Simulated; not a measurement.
# H₂ on a two-dimensional sheet of GaP of the honeycomb type: a line through a two-coordinate scan, part 3 of 4

How does the energy of H₂ on a two-dimensional sheet of GaP of the honeycomb type (8 atoms of substrate and one adsorbate in a 2 × 2 cell) vary with height of the H2 axis above the plane of Ga1, at distance H9-H10 = 0.650 Å?

DFT PBE+D3(BJ), scalar-relativistic, plane waves, PAW. Earlier steps stand in the parts before.

## (8) Point (0.650 Å, 2.05 Å)

Input file input.yaml:

```yaml
crystal:
  lattice:
    - [7.762415774, 0.0, 0.0]
    - [-3.881207887, 6.722449255, 0.0]
    - [0.0, 0.0, 18.3968054408]
  atoms:
    - { symbol: Ga, position: [0.1666666667, 0.3333333333, 0.2389983117] }
    - { symbol: Ga, position: [0.1666666667, 0.8333333333, 0.2389983117] }
    - { symbol: Ga, position: [0.6666666667, 0.3333333333, 0.2389983117] }
    - { symbol: Ga, position: [0.6666666667, 0.8333333333, 0.2389983117] }
    - { symbol: P, position: [0.3333333333, 0.1666666667, 0.2174290538] }
    - { symbol: P, position: [0.3333333333, 0.6666666667, 0.2174290538] }
    - { symbol: P, position: [0.8333333333, 0.1666666667, 0.2174290538] }
    - { symbol: P, position: [0.8333333333, 0.6666666667, 0.2174290538] }
    - { symbol: H, position: [0.7918684646, 0.7918683538, 0.3504307018] }
    - { symbol: H, position: [0.7081315354, 0.7081316462, 0.3504307018] }
basis:
  ecutwfc: 420
kpoints:
  mp_grid: { grid: [6, 6, 1] }
hamiltonian:
  xc: pbe
  pseudopotentials: { kind: paw, paw: { folder: soft_1 } }
  dispersion: d3bj
scf:
  occupations: { method: gaussian, width: 0.05 }
output:
  forces: true
  eigenvalues: true
efield:
  axis: 3
  dipole_correction: true
  ramp_width: 0.04
```

The run is started by

```bash
dft run input.yaml --threads 1 --pin off --max-ram 3072MiB --backend cpu --events-out ev --progress --plain --runs-dir out
```

The log of the run:

```text
Warning: the atoms were moved onto the symmetric positions of the space group found under crystal.symmetry.tolerance 1.0e-5 (fractional; no operation is sought that the atoms, as they stand in a round, miss by more than twice it, and no atom is moved by as much as it), and the run uses the moved positions. Before a round's move an operation carried an atom to 1.49e-6 Å from where it should land, the largest such distance. Atom 8 (counting from 0) moved farthest, by 7.45e-7 Å; the longest move in fractions of the cell, of whichever atom, is 7.8e-3 of the tolerance, in 1 round. To run the atoms as typed, lower crystal.symmetry.tolerance until the operations that they miss are no longer found, or set crystal.symmetry.detect: false (a key that needs symmetry detection or time reversal refuses this as the deck is read). The positions used, in the order of the run's atom list: position: [0.1666666667, 0.3333333333, 0.2389983117]; position: [0.1666666667, 0.8333333333, 0.2389983117]; position: [0.6666666667, 0.3333333333, 0.2389983117]; position: [0.6666666667, 0.8333333333, 0.2389983117]; position: [0.3333333333, 0.1666666667, 0.2174290538]; position: [0.3333333333, 0.6666666667, 0.2174290538]; position: [0.8333333333, 0.1666666667, 0.2174290538]; position: [0.8333333333, 0.6666666667, 0.2174290538]; position: [0.7918684092, 0.7918684092, 0.3504307018]; position: [0.7081315908, 0.7081315908, 0.3504307018]; The lattice was moved too: crystal.lattice keeps the space group found at crystal.symmetry.tolerance 1.0e-5 only nearly: the operation that it misses by the most changes a squared length by the fraction 5.42e-12. The run uses the lattice that is a stretch of the typed one, with no rotation, onto the one that keeps every operation to a double's rounding (on a very oblique basis the stretch itself rounds by more); the deck's lattice vector that moved farthest moved by 1.05e-11 Å. To run the lattice as typed, set crystal.symmetry.detect: false, as for the atoms. crystal.lattice made exact, in Å and degrees: [[7.762415773990886, -5.261596784807234e-12, 0.0], [-3.881207887, 6.722449255010523, 0.0], [0.0, 0.0, 18.3968054408]]. Pasted over the deck's crystal.lattice, beside positions in fractional coordinates, it runs the same cell (given as lengths and angles, that cell in the form's own orientation, a rigid turn of the misfit's size from the one run here, for which a checkpoint.post_process_only pass over this run's state can be refused: where this run relaxes nothing, give such a pass this deck's own crystal.lattice, as typed; behind a relaxation, as crystal.lattice, the state's own cell, identity.cell in its checkpoint.json), and a matrix so pasted ends this notice, except on a very skew basis of the lattice, where the rounding of the pasted numbers themselves can read as a misfit: the cell is then moved again, and that move is told again. The lattice as run is in this notice's lattice.as_run_ang field (Run.prep()["deck_notices"] in Python, the deck_notice line of an events file, deck_notices of dft run --dry-run=json, or deck_notices in record.json in the deck's checkpoint.write directory).
Warning: RAYON_NUM_THREADS=1 ignored (pool sized by the plan → 1); use --threads N
Engine: dft, x86_64-unknown-linux-gnu
Pseudopotentials: kind: paw
Pseudopotential: Ga, paw, valence charge 13, recommended cutoff 420 eV (normal), <dir>
Pseudopotential: P, paw, valence charge 5, recommended cutoff 420 eV (normal), <dir>
Pseudopotential: H, paw, valence charge 1, recommended cutoff 420 eV (normal), <dir>
Functional definition: PBE
  parameter kappa = 0.804
  parameter beta = 0.06672455060314922
  exchange = pbe_x(kappa = kappa, mu = beta*pi^2/3)
  correlation = pbe_c(beta = beta)
Crystal: 10 atoms, lattice volume = 959.990 Å³
Basis set: ecut = 420 eV, 18751 PW (Γ), exchange–correlation on 108×108×250 points (8 copies of the dense FFT grid, shifted against one another)
Bands: 47, of which v1, the nominal top of the filled ones, is band 37 counted from 1 (36 counted from 0)
Symmetry: 2 space group operations
Space group: Cm (ITA 8), of the structure as read, at distance tolerance 9.9e-5 Å
k-points: 13 of 36 (time reversal used)
Non-local potential: Ga, projectors of the file, l = 0: 2, l = 1: 2, l = 2: 3, l = 3: 1
Non-local potential: P, projectors of the file, l = 0: 2, l = 1: 2, l = 2: 1
Non-local potential: H, projectors of the file, l = 0: 2, l = 1: 1
PAW form: soft (Blöchl's): semilocal exchange-correlation on the pseudo side does not see the compensation charge
PAW one-centre angular grid: Ga, 590 points (default); XC on 64 Gauss nodes
PAW one-centre angular grid: P, 110 points (default); XC on 64 Gauss nodes
PAW one-centre angular grid: H, 110 points (default); XC on 64 Gauss nodes
Initial wavefunctions: pseudopotential atomic-orbital guess
Functional: x = pbe(κ = 0.804, μ = 0.2195149727645171), c = pbe(β = 0.06672455060314922)
SCF iter   1: F=—  HF=-18189.563904 eV  |F-HF|=—  |Δ(HF+E_count)|=         —  Δρ=2.73e-2  dr2=9.00e0  ethr=3.10e-3  p=-0.000 e·Å  D=-3.09e-7 V/Å  ΔV_dip=0.00 eV  dr2_dipole=1.57e-1  V_vac-E_F(+/−)=6.06/6.06 eV  ⟨swp⟩=12.6  Hψ=3529  notcnv=0
efield: sawtooth ramp at fractional position 0.7639 (placed from the atoms, in the widest stretch of the axis that holds none; the zero of the levels goes with the place), width 0.0400; the density the first Hamiltonian is built on has a dipole p = -0.000 e·Å; the dipole correction subtracts the counter field D = -3.09e-7 V/Å, which shifts the + side's vacuum level by +0.00 eV against the − side's; the planar-averaged density in the ramp window peaks in size at 2.7e-6 e/Å³
preconditioner: auto → Resta (q_TF=auto, 1.780 Å⁻¹)  ε∞=1.6  [insulator: Δε(μ)=1.994 eV  Ē_g=13.252 eV  σ=0.050 eV  W_gap=1.00  n_scr=94 (ndim 8)  ℏωp=10.3 eV  f_vac=0.705  D(μ)=0.00/eV (n_scr^D=0)  ε∞_Penn≈1.6  vacuum switching on, ρ_ref=1.3e-2 e/Å³]
SCF iter   2: F=—  HF=-18187.252634 eV  |F-HF|=—  |Δ(HF+E_count)|=    2.31e0  Δρ=1.22e-2  dr2=1.47e0  ethr=3.10e-3  p=0.444 e·Å  D=8.36e-2 V/Å  ΔV_dip=-1.54 eV  dr2_dipole=8.51e-2  V_vac-E_F(+/−)=4.09/5.63 eV  ⟨swp⟩=3.2  Hψ=1362  notcnv=0  defer=49
SCF iter   3: F=—  HF=-18186.991171 eV  |F-HF|=—  |Δ(HF+E_count)|=   2.61e-1  Δρ=5.08e-3  dr2=4.20e-1  ethr=1.99e-3  p=0.122 e·Å  D=2.30e-2 V/Å  ΔV_dip=-0.42 eV  dr2_dipole=4.79e-2  V_vac-E_F(+/−)=4.46/4.88 eV  ⟨swp⟩=4.8  Hψ=1350  notcnv=0  defer=49
SCF iter   4: F=—  HF=-18186.901202 eV  |F-HF|=—  |Δ(HF+E_count)|=   9.00e-2  Δρ=1.37e-3  dr2=1.79e-2  ethr=5.67e-4  p=0.313 e·Å  D=5.90e-2 V/Å  ΔV_dip=-1.09 eV  dr2_dipole=7.46e-4  V_vac-E_F(+/−)=3.90/4.98 eV  ⟨swp⟩=3.2  Hψ=1057  notcnv=0  defer=46
SCF iter   5: F=—  HF=-18186.902236 eV  |F-HF|=—  |Δ(HF+E_count)|=   1.03e-3  Δρ=5.12e-4  dr2=1.51e-3  ethr=2.42e-5  p=0.297 e·Å  D=5.61e-2 V/Å  ΔV_dip=-1.03 eV  dr2_dipole=3.20e-5  V_vac-E_F(+/−)=3.87/4.91 eV  ⟨swp⟩=3.0  Hψ=1193  notcnv=0  defer=46
SCF iter   6: F=—  HF=-18186.902472 eV  |F-HF|=—  |Δ(HF+E_count)|=   2.36e-4  Δρ=1.26e-4  dr2=1.42e-4  ethr=2.04e-6  p=0.305 e·Å  D=5.74e-2 V/Å  ΔV_dip=-1.06 eV  dr2_dipole=2.72e-6  V_vac-E_F(+/−)=3.85/4.90 eV  ⟨swp⟩=2.0  Hψ=1046  notcnv=0  defer=46
SCF iter   7: F=—  HF=-18186.902493 eV  |F-HF|=—  |Δ(HF+E_count)|=   2.12e-5  Δρ=3.03e-5  dr2=8.34e-6  ethr=1.92e-7  p=0.304 e·Å  D=5.73e-2 V/Å  ΔV_dip=-1.05 eV  dr2_dipole=7.90e-8  V_vac-E_F(+/−)=3.85/4.90 eV  ⟨swp⟩=2.0  Hψ=1046  notcnv=0  defer=46
SCF iter   8: F=—  HF=-18186.902431 eV  |F-HF|=—  |Δ(HF+E_count)|=   6.24e-5  Δρ=1.19e-5  dr2=3.06e-6  ethr=1.13e-8  p=0.304 e·Å  D=5.73e-2 V/Å  ΔV_dip=-1.05 eV  dr2_dipole=1.51e-9  V_vac-E_F(+/−)=3.85/4.90 eV  ⟨swp⟩=2.0  Hψ=832  notcnv=0  defer=46
SCF iter   9: F=—  HF=-18186.902431 eV  |F-HF|=—  |Δ(HF+E_count)|=   3.52e-7  Δρ=4.38e-6  dr2=2.83e-7  ethr=4.14e-9  p=0.304 e·Å  D=5.73e-2 V/Å  ΔV_dip=-1.05 eV  dr2_dipole=5.08e-9  V_vac-E_F(+/−)=3.85/4.90 eV  ⟨swp⟩=2.0  Hψ=935  notcnv=0  defer=46
SCF iter  10: F=-18186.902431 eV  HF=-18186.902431 eV  |F-HF|=1.06e-8  |Δ(HF+E_count)|=   8.41e-8  Δρ=1.03e-6  dr2=8.75e-9  ethr=1.35e-10  p=0.304 e·Å  D=5.73e-2 V/Å  ΔV_dip=-1.05 eV  dr2_dipole=1.03e-11  V_vac-E_F(+/−)=3.85/4.90 eV  ⟨swp⟩=19.8  Hψ=3611  notcnv=0
SCF 1 converged in 10 iterations: F = -18186.902431 eV  dr2 = 8.75e-9
SCF converged after 10 iterations
Free energy (F): -18186.902431 eV
Harris-Foulkes:  -18186.902431 eV  (|F-HF|=1.06e-8)
Internal energy: -18186.902431 eV  (E = F + TS)
E sigma→0 (E₀):  -18186.902431 eV
Fermi energy:    -2.255434 eV
Dipole field:    D = 0.057275 V/Å  (p = 0.303860 e·Å, saw-weighted, corrected)
Work function:   Φ+ = 3.8460 eV   Φ− = 4.8997 eV
Levels:          The Fermi level and band energies are counted from a zero that moves with the ramp; work functions are not
--- Per-component energies (eV) ---
  E_band       = -963.227341
  E_kinetic    = 745.333001
  E_local      = -29406.475396  (includes V_loc(G=0)·N_el)
  E_nonlocal   = -243.333649
  E_hartree    = 15037.212325
  E_xc         = -559.421533
  E_vxc        = -485.778092  (∫ρ·V_xc dr)
  E_paw        = -10194.953796  (= ΣΔE_a)
  E_vpaw       = -1651.135972  (= ΣTr[D̂ρ^β])
  E_aug_tail   = -0.003451  (compensation charges beyond the density's cutoff)
  E_efield     = 0.008702  (sawtooth field / dipole correction)
  E_vefield    = 3.740556  (∫n·V_field dr)
  E_ewald      = 6435.856559
  E_disp       = -1.125192  (pairwise vdW)
  E_smearing   = -0.000000  (= −TS)
  E_closure    = 0.000000  (closes the sum)
  Σ components = -18186.902431   (vs F -18186.902431, Δ=0.00e0)
--- Forces (eV/Å), atoms counted from 1 ---
  atom   1  Ga     0.01252665    -0.00723226    -0.00344412
  atom   2  Ga    -0.10599995    -0.06748065    -0.05007308
  atom   3  Ga     0.00543998     0.12553898    -0.05007308
  atom   4  Ga    -0.15905955     0.09183307    -0.46605973
  atom   5  P      0.00042504    -0.00024540     0.02314186
  atom   6  P      0.03655509    -0.00921442     0.02102928
  atom   7  P      0.02625747    -0.02705043     0.02102928
  atom   8  P      0.40433309    -0.23344182    -0.74117904
  atom   9  H      2.27619038     4.19706926     0.62283038
  atom  10  H     -2.49667341    -4.06977332     0.62283038
  max |Σ_I F_I| component: 3.21e-5 eV/Å
--- Band table (eV; the first three rows and the last of 13) ---
  k-point 0: bands = ["-17.7192", "-17.6777", "-17.6623", "-17.6406", "-17.5961", "-17.5886", "-17.5745", "-17.5537", "-17.5522", "-17.5259", "-17.5253", "-17.5168", "-17.5013", "-17.4923", "-17.4893", "-17.4789", "-17.4546", "-17.4477", "-17.4328", "-17.4261", "-14.2162", "-12.5270", "-12.4927", "-12.4750", "-10.3480", "-9.3441", "-9.3180", "-9.0075", "-5.3010", "-5.0758", "-5.0448", "-5.0192", "-3.6250", "-3.6194", "-3.5884", "-3.5828", "-3.3460", "-1.4036", "-1.1388", "-1.1170", "-1.0375", "-0.6547", "-0.5000", "-0.4255", "0.8381", "1.6593", "1.7086"]
  k-point 1: bands = ["-17.7165", "-17.6770", "-17.6596", "-17.6381", "-17.5955", "-17.5889", "-17.5752", "-17.5555", "-17.5498", "-17.5288", "-17.5243", "-17.5169", "-17.5021", "-17.4931", "-17.4896", "-17.4801", "-17.4540", "-17.4480", "-17.4345", "-17.4285", "-14.1448", "-12.7213", "-12.5263", "-12.4897", "-10.3127", "-9.2300", "-9.0573", "-8.8541", "-5.3912", "-5.3726", "-5.2544", "-4.9676", "-4.2617", "-3.7683", "-3.7198", "-3.6193", "-3.4022", "-0.9687", "-0.9398", "-0.8644", "-0.7998", "-0.3887", "-0.1299", "-0.0713", "0.8889", "1.6157", "1.8838"]
  k-point 2: bands = ["-17.7108", "-17.6760", "-17.6534", "-17.6330", "-17.5940", "-17.5897", "-17.5767", "-17.5574", "-17.5466", "-17.5348", "-17.5222", "-17.5175", "-17.5034", "-17.4957", "-17.4900", "-17.4824", "-17.4519", "-17.4481", "-17.4383", "-17.4338", "-13.9335", "-13.1553", "-12.5641", "-12.5191", "-10.2575", "-8.9912", "-8.7884", "-8.0754", "-5.9535", "-5.9313", "-5.7557", "-4.8455", "-4.7556", "-4.1487", "-4.0487", "-3.6341", "-3.4402", "-0.7048", "-0.6549", "-0.6097", "-0.2761", "0.1710", "0.8709", "0.9990", "1.0619", "1.8896", "2.1629"]
  k-point 12: bands = ["-17.7104", "-17.6686", "-17.6583", "-17.6272", "-17.5957", "-17.5812", "-17.5755", "-17.5598", "-17.5477", "-17.5363", "-17.5292", "-17.5217", "-17.4991", "-17.4921", "-17.4882", "-17.4861", "-17.4565", "-17.4539", "-17.4368", "-17.4311", "-13.6246", "-13.5491", "-12.5890", "-12.5556", "-10.1475", "-8.8312", "-8.7936", "-6.9810", "-6.8979", "-6.2350", "-6.1727", "-4.7027", "-4.4838", "-4.4809", "-4.4136", "-3.6470", "-3.3547", "-0.5919", "-0.5589", "-0.3828", "-0.3442", "0.6445", "1.0182", "1.7604", "1.9571", "2.1155", "2.2261"]
```

It took 17 s on 1 thread of AMD EPYC 9R45 (Zen 5), shared host; peak memory 1.1 GiB.

From the log: gap on the mesh 1.70 eV; ionisation potential 4.70 eV (top face), 5.75 eV (bottom face); electron affinity 2.99 eV (top face), 4.05 eV (bottom face); dipole along +c 0.304 e·Å per cell.

## (9) Point (0.650 Å, 2.60 Å)

input.yaml: that of step 8 with these lines changed.

```diff
@@ -14,4 +14,4 @@
     - { symbol: P, position: [0.8333333333, 0.6666666667, 0.2174290538] }
-    - { symbol: H, position: [0.7918684646, 0.7918683538, 0.3504307018] }
-    - { symbol: H, position: [0.7081315354, 0.7081316462, 0.3504307018] }
+    - { symbol: H, position: [0.7918684646, 0.7918683538, 0.3803271967] }
+    - { symbol: H, position: [0.7081315354, 0.7081316462, 0.3803271967] }
 basis:
```

The run is started by

```bash
dft run input.yaml --threads 1 --pin off --max-ram 3072MiB --backend cpu --events-out ev --progress --plain --runs-dir out
```

The log of the run, shortened:

```text
[...]
SCF converged after 10 iterations
Free energy (F): -18187.287405 eV
[...]
E sigma→0 (E₀):  -18187.287405 eV
Fermi energy:    -2.289990 eV
Dipole field:    D = 0.049808 V/Å  (p = 0.264244 e·Å, saw-weighted, corrected)
Work function:   Φ+ = 3.9583 eV   Φ− = 4.8746 eV
Levels:          The Fermi level and band energies are counted from a zero that moves with the ramp; work functions are not
[...]
  atom   2  Ga    -0.04489025    -0.03229814    -0.01962576
  atom   3  Ga     0.00552588     0.05502517    -0.01962576
  atom   4  Ga    -0.01665654     0.00961666    -0.12913042
  atom   5  P      0.00041617    -0.00024028     0.01742585
  atom   6  P      0.01568335     0.00108725     0.01341997
  atom   7  P      0.00690009    -0.01412581     0.01341997
  atom   8  P      0.08872080    -0.05122298    -0.19214388
[...]
--- Band table (eV; the first three rows and the last of 13) ---
[...]
```

Wall time 18 s (1 thread of AMD EPYC 9R45 (Zen 5), shared host); peak memory 1.1 GiB.

Read from this run: gap on the mesh 1.75 eV; ionisation potential 4.84 eV (top face), 5.75 eV (bottom face); electron affinity 3.08 eV (top face), 4.00 eV (bottom face); dipole along +c 0.264 e·Å per cell.

## (10) Changed: accuracy medium, ecutwfc left out

input.yaml: that of step 9 with these lines changed.

```diff
@@ -16,4 +16,2 @@
     - { symbol: H, position: [0.7081315354, 0.7081316462, 0.3803271967] }
-basis:
-  ecutwfc: 420
 kpoints:
@@ -33 +31,2 @@
   ramp_width: 0.04
+accuracy: medium
```

The run is started by

```bash
dft run input.yaml --threads 1 --pin off --max-ram 3072MiB --backend cpu --events-out ev --progress --plain --runs-dir out
```

The log of the run, shortened:

```text
Warning: the atoms were moved onto the symmetric positions of the space group found under crystal.symmetry.tolerance 1.0e-5 (fractional; no operation is sought that the atoms, as they stand in a round, miss by more than twice it, and no atom is moved by as much as it), and the run uses [...]
Warning: RAYON_NUM_THREADS=1 ignored (pool sized by the plan → 1); use --threads N
[...]
[... 3 set-up lines as earlier in the session ...]
[...]
Levels:          The Fermi level and band energies are counted from a zero that moves with the ramp; work functions are not
[...]
--- Forces (eV/Å), atoms counted from 1 ---
  atom   1  Ga    -0.00029906     0.00017266    -0.00389633
  atom   2  Ga    -0.04489025    -0.03229814    -0.01962576
  atom   3  Ga     0.00552588     0.05502517    -0.01962576
  atom   4  Ga    -0.01665654     0.00961666    -0.12913042
  atom   5  P      0.00041617    -0.00024028     0.01742585
  atom   6  P      0.01568335     0.00108725     0.01341997
  atom   7  P      0.00690009    -0.01412581     0.01341997
  atom   8  P      0.08872080    -0.05122298    -0.19214388
[...]
--- Band table (eV; the first three rows and the last of 13) ---
[...]
```

Wall time 18 s (1 thread of AMD EPYC 9R45 (Zen 5), shared host); peak memory 1.1 GiB.

```csv
run,ending,energy change,gap (eV),force (eV/Å),cycles,time
step 9,converged,0,1.75,4.81,10,18 s
variant,converged,0.0 meV/atom,1.75,4.81,10,18 s
```

The changed keys (accuracy and ecutwfc) make no visible difference here (energy 0.0 meV/atom).

## (11) Grid point (0.650 Å, 3.00 Å)

input.yaml: that of step 9 with these lines changed.

```diff
@@ -14,4 +14,4 @@
     - { symbol: P, position: [0.8333333333, 0.6666666667, 0.2174290538] }
-    - { symbol: H, position: [0.7918684646, 0.7918683538, 0.3803271967] }
-    - { symbol: H, position: [0.7081315354, 0.7081316462, 0.3803271967] }
+    - { symbol: H, position: [0.7918684646, 0.7918683538, 0.402070102] }
+    - { symbol: H, position: [0.7081315354, 0.7081316462, 0.402070102] }
 basis:
```

The run is started by

```bash
dft run input.yaml --threads 1 --pin off --max-ram 3072MiB --backend cpu --events-out ev --progress --plain --runs-dir out
```

The log of the run, shortened:

```text
[...]
SCF converged after 10 iterations
Free energy (F): -18187.361384 eV
[...]
E sigma→0 (E₀):  -18187.361384 eV
Fermi energy:    -2.302140 eV
Dipole field:    D = 0.046647 V/Å  (p = 0.247475 e·Å, saw-weighted, corrected)
Work function:   Φ+ = 4.0073 eV   Φ− = 4.8655 eV
Levels:          The Fermi level and band energies are counted from a zero that moves with the ramp; work functions are not
[...]
  atom   2  Ga    -0.02246767    -0.01737323    -0.00723168
  atom   3  Ga     0.00381182     0.02814419    -0.00723168
  atom   4  Ga     0.00363572    -0.00209909    -0.03694786
  atom   5  P     -0.00003399     0.00001963     0.01183397
  atom   6  P      0.00760063     0.00112738     0.00892921
  atom   7  P      0.00282398    -0.00714603     0.00892921
  atom   8  P      0.02636513    -0.01522192    -0.06206479
[...]
--- Band table (eV; the first three rows and the last of 13) ---
[...]
```

Run time: 18 s. Hardware: 1 thread of AMD EPYC 9R45 (Zen 5), shared host; peak memory 1.1 GiB.

This gives gap on the mesh 1.76 eV; ionisation potential 4.89 eV (top face), 5.75 eV (bottom face); electron affinity 3.13 eV (top face), 3.99 eV (bottom face); dipole along +c 0.247 e·Å per cell.

[end of part 3 of 4]
